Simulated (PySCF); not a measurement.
# CBrF (SMILES F[C]Br) at UMP2/STO-3G

Aim: the vertical triplet–singlet gap of CBrF at UMP2/STO-3G, from 2 runs. The job is set up through a Python script.

Program for the calculation: PySCF 2.14.0.

10 further runs of the same task are left out: 1 that didn't finish, 9 set aside as unsound or not needed.

## Step 1: The molecule

The species is CBrF (3 atoms), meant as a triplet with charge 0. As SMILES, `F[C]Br`. The coordinates come from a GFN2-xTB relaxation.

Bond lengths: F1–C2 1.319 Å, C2–Br3 1.810 Å. Angles: F1–C2–Br3 124.5°.

## Step 2: The energy at UMP2/STO-3G

Contents of mol.xyz:

```xyz
3
CBrF
F      0.230030     1.270470     0.267290
C     -0.411350     0.216990    -0.201130
Br     0.181320    -1.487460    -0.066150
```

Contents of input.py:

```python
# F[C]Br
from pyscf import gto, scf, mp

molecule = gto.M(
    atom='mol.xyz',
    spin=2,
    verbose=3,
    max_memory=1860,
    basis='sto-3g',
)

hf = scf.UHF(molecule)
hf.conv_tol = 1e-10
hf.kernel()
if not hf.converged:
    hf = hf.newton().run(hf.mo_coeff, hf.mo_occ)

pt = mp.MP2(hf, frozen=11).run()
energy = pt.e_tot
print('Final energy', energy)
```

The run is started by

```console
OMP_NUM_THREADS=1 python input.py
```

What it wrote:

```text
WARN: HOMO -0.0545427763914538 >= LUMO -0.28804527249222

converged SCF energy = -2680.00510766206  <S^2> = 2.0094079  2S+1 = 3.0062654
E(UMP2) = -2680.05725352296  E_corr = -0.0521458608986891
E(SCS-UMP2) = -2680.05815392428  E_corr = -0.0530462622165385
Final energy -2680.057253522959
```

Run time: 0.8 s. Hardware: 1 thread of Arm Neoverse V1, shared host; peak memory 0.12 GiB.

## Step 3: The singlet

Contents of calc.py:

```python
from pyscf import gto, scf, mp

mol = gto.Mole()
mol.atom = '''
F      0.434694     2.400840     0.505105
C     -0.777339     0.410052    -0.380081
Br     0.342645    -2.810892    -0.125005
'''
mol.verbose = 4
mol.unit = 'bohr'
mol.max_memory = 1860
mol.basis = 'sto-3g'
mol.build()

hf = scf.RHF(mol)
hf.conv_tol = 1e-10
hf.kernel()
if not hf.converged:
    hf = hf.newton().run(hf.mo_coeff, hf.mo_occ)

pt = mp.MP2(hf, frozen=11).run()
etot = pt.e_tot
print('Final energy', etot)
```

The run is started by

```console
OMP_NUM_THREADS=1 python calc.py
```

What it wrote:

```text
PySCF version 2.14.0

[INPUT] num. atoms = 3
[INPUT] num. electrons = 50
[INPUT] charge = 0
[INPUT] spin (= nelec alpha-beta = 2S) = 0
[INPUT] symmetry False subgroup None
[INPUT] Mole.unit = bohr
[INPUT] Symbol           X                Y                Z      unit          X                Y                Z       unit  Magmom
[INPUT]  1 F      0.230030158524   1.270469815065   0.267290055122 AA    0.434694000000   2.400840000000   0.505105000000 Bohr   0.0
[INPUT]  2 C     -0.411350083959   0.216990173692  -0.201130203504 AA   -0.777339000000   0.410052000000  -0.380081000000 Bohr   0.0
[INPUT]  3 Br     0.181319925436  -1.487459988757  -0.066149797251 AA    0.342645000000  -2.810892000000  -0.125005000000 Bohr   0.0

nuclear repulsion = 143.063747709672
number of shells = 14
number of NR pGTOs = 84
number of NR cGTOs = 28
basis = sto-3g
ecp = {}

******** <class 'pyscf.scf.hf.RHF'> ********
method = RHF
initial guess = minao
damping factor = 0
level_shift factor = 0
DIIS = <class 'pyscf.scf.diis.CDIIS'>
diis_start_cycle = 1
diis_space = 8
diis_damp = 0
SCF conv_tol = 1e-10
SCF conv_tol_grad = None
SCF max_cycles = 50
direct_scf = True
direct_scf_tol = 1e-13
Set gradient conv threshold to 1e-05
Initial guess from minao.
init E= -2676.42916914637
  HOMO = -0.288045358037699  LUMO = -0.0545427554511022  gap/eV = 6.35393
cycle= 1 E= -2679.86322147417  delta_E= -3.43  |g|= 0.474  |ddm|= 2.51
  HOMO = -0.270552771550206  LUMO = 0.0887473142331107  gap/eV = 9.77705
cycle= 2 E= -2679.96182938276  delta_E= -0.0986  |g|= 0.202  |ddm|= 1.21
  HOMO = -0.252887681805639  LUMO = 0.19925805282801  gap/eV = 12.30351
cycle= 3 E= -2679.97822447438  delta_E= -0.0164  |g|= 0.0461  |ddm|= 0.296
  HOMO = -0.257741454058533  LUMO = 0.216981128972978  gap/eV = 12.91786
cycle= 4 E= -2679.98104857893  delta_E= -0.00282  |g|= 0.017  |ddm|= 0.226
  HOMO = -0.25964355356305  LUMO = 0.217233617956669  gap/eV = 12.97649
cycle= 5 E= -2679.98151202373  delta_E= -0.000463  |g|= 0.00351  |ddm|= 0.115
  HOMO = -0.258893166355645  LUMO = 0.218021093462167  gap/eV = 12.97750
cycle= 6 E= -2679.98152574692  delta_E= -1.37e-05  |g|= 0.000655  |ddm|= 0.0175
  HOMO = -0.259082817259409  LUMO = 0.218110758330233  gap/eV = 12.98510
cycle= 7 E= -2679.9815260857  delta_E= -3.39e-07  |g|= 0.000167  |ddm|= 0.00165
  HOMO = -0.259049675549701  LUMO = 0.218088623044382  gap/eV = 12.98359
cycle= 8 E= -2679.98152610933  delta_E= -2.36e-08  |g|= 2.22e-05  |ddm|= 0.000531
  HOMO = -0.259051017281457  LUMO = 0.218094070667559  gap/eV = 12.98378
cycle= 9 E= -2679.98152610981  delta_E= -4.75e-10  |g|= 5.83e-06  |ddm|= 9.01e-05
  HOMO = -0.259051030716474  LUMO = 0.2180930852962  gap/eV = 12.98375
cycle= 10 E= -2679.98152610984  delta_E= -3.32e-11  |g|= 1.31e-06  |ddm|= 2.05e-05
  HOMO = -0.259050902713814  LUMO = 0.218092994217502  gap/eV = 12.98375
Extra cycle  E= -2679.98152610984  delta_E= -4.55e-12  |g|= 6.48e-07  |ddm|= 3.18e-06
converged SCF energy = -2679.98152610984

******** <class 'pyscf.mp.mp2.RMP2'> ********
nocc = 14, nmo = 17
frozen orbitals 11
E(RMP2) = -2680.05977425778  E_corr = -0.0782481479326411
E(SCS-RMP2) = -2680.06150701047  E_corr = -0.0799809006223312
E_corr(same-spin) = -0.0160579348809672
E_corr(oppo-spin) = -0.062190213051674
Final energy -2680.0597742577766
```

Run time: 0.91 s. Hardware: 1 thread of Arm Neoverse V1, shared host; peak memory 0.12 GiB.

## Step 4: What came out

Level: UMP2/STO-3G, 11 core orbitals frozen.

| quantity | value |
| --- | --- |
| triplet: total energy | -2680.05725 Eh |
| triplet: dipole moment (Hartree–Fock density) | 0.44 D |
| triplet: HOMO energy (Hartree–Fock orbitals) (highest over α and β) | -7.31 eV |
| triplet: LUMO energy (Hartree–Fock orbitals) (lowest over α and β) | 6.20 eV |
| triplet: correlation energy (11 core orbitals frozen) | -52.1 mEh |
| triplet: ⟨S²⟩ of the reference determinant | 2.009 |
| singlet: total energy | -2680.05977 Eh |
| singlet: dipole moment (Hartree–Fock density) | 1.17 D |
| singlet: HOMO energy (Hartree–Fock orbitals) | -7.05 eV |
| singlet: LUMO energy (Hartree–Fock orbitals) | 5.93 eV |
| singlet: HOMO–LUMO gap (Hartree–Fock orbitals) | 12.98 eV |
| singlet: correlation energy (11 core orbitals frozen) | -78.2 mEh |
| vertical energy of the singlet above the triplet | -0.069 eV |

What this shows: At this shape the singlet lies 0.07 eV (6.6 kJ/mol) below the triplet. In a minimal basis such a difference can be off by several eV, whatever the method.
